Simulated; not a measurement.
Working through vertical energies of changing the electron count of C2H6AlClO, SMILES C[CH2][Al]([OH])[Cl]

With the Python package of the program (0.2.0).

Run as a notebook:

```python
from dataclasses import dataclass

import dft as az
```

```python
@dataclass(frozen=True)
class Options:
    basis_set: str = "def2-SVPD"
    xc: str = "pbe0"
    dispersion: str = "d3bj"
```

```python
settings = Options()
```

```python
def single_point(molecule, charge=0, unpaired=0):
    calc = (
        molecule.calculation()
        .basis(gaussian=settings.basis_set)
        .functional(settings.xc, dispersion=settings.dispersion)
    )
    if charge:
        calc = calc.charge(charge)
    if unpaired:
        calc = calc.spin("collinear", total=unpaired)
    report = calc.run(threads=1, pin="off").report
    if report["published_state_doubts"]:
        print("  doubts:", report["published_state_doubts"])
    return report["free_energy_ev"]
```

```python
c2h6alclo = (
    az.Crystal.molecule()
    .atom("C", (-0.8878, -0.2442, -1.2136))
    .atom("C", (0.2189, -0.7639, -0.4147))
    .atom("Al", (0.8608, 0.575, 0.9028))
    .atom("O", (0.9234, 0.1944, 2.7047))
    .atom("Cl", (1.6598, 2.5216, 0.2092))
    .atom("H", (-0.6127, 0.7191, -1.7879))
    .atom("H", (-1.756, 0.0681, -0.5528))
    .atom("H", (-1.2456, -0.9459, -1.959))
    .atom("H", (1.0607, -1.0163, -1.052))
    .atom("H", (-0.1072, -1.6682, 0.1548))
    .atom("H", (-0.0488, 0.5034, 3.0291))
)

# delta-SCF style differences, no relaxation
parent = single_point(c2h6alclo, 0, 0)
cation = single_point(c2h6alclo, 1, 1)
print(f"E(N)   = {parent:.5f} eV")
print(f"E(N-1) = {cation:.5f} eV  (1 unpaired)")
print(f"vertical ionisation energy {cation - parent:.3f} eV")
anion = single_point(c2h6alclo, -1, 1)
print(f"E(N+1) = {anion:.5f} eV  (1 unpaired)")
print(f"vertical electron affinity {parent - anion:.3f} eV" + ("" if anion < parent else " (unbound in this basis)"))
print(f"fundamental gap IP - EA = {cation + anion - 2 * parent:.3f} eV")
```

    E(N)   = -23320.90701 eV
    E(N-1) = -23310.88507 eV  (1 unpaired)
    vertical ionisation energy 10.022 eV
    E(N+1) = -23320.98983 eV  (1 unpaired)
    vertical electron affinity 0.083 eV
    fundamental gap IP - EA = 9.939 eV

At this unrelaxed geometry removing an electron costs 10.02 eV and adding one releases 0.08 eV.

Reading the output:
- Total energies depend on the basis set; only differences at equal settings carry meaning.
- The geometry is a force-field or estimated start, not a minimum of this method, and the basis set is short of its limit. All parts are taken at fixed geometry, without zero-point energy. At an unrelaxed start these energies can be a whole eV from those at the minimum, and a small affinity can change sign.
- It ran for 57 s on 1 thread of Arm Neoverse V1, on a shared host, peak memory 0.6 GiB.
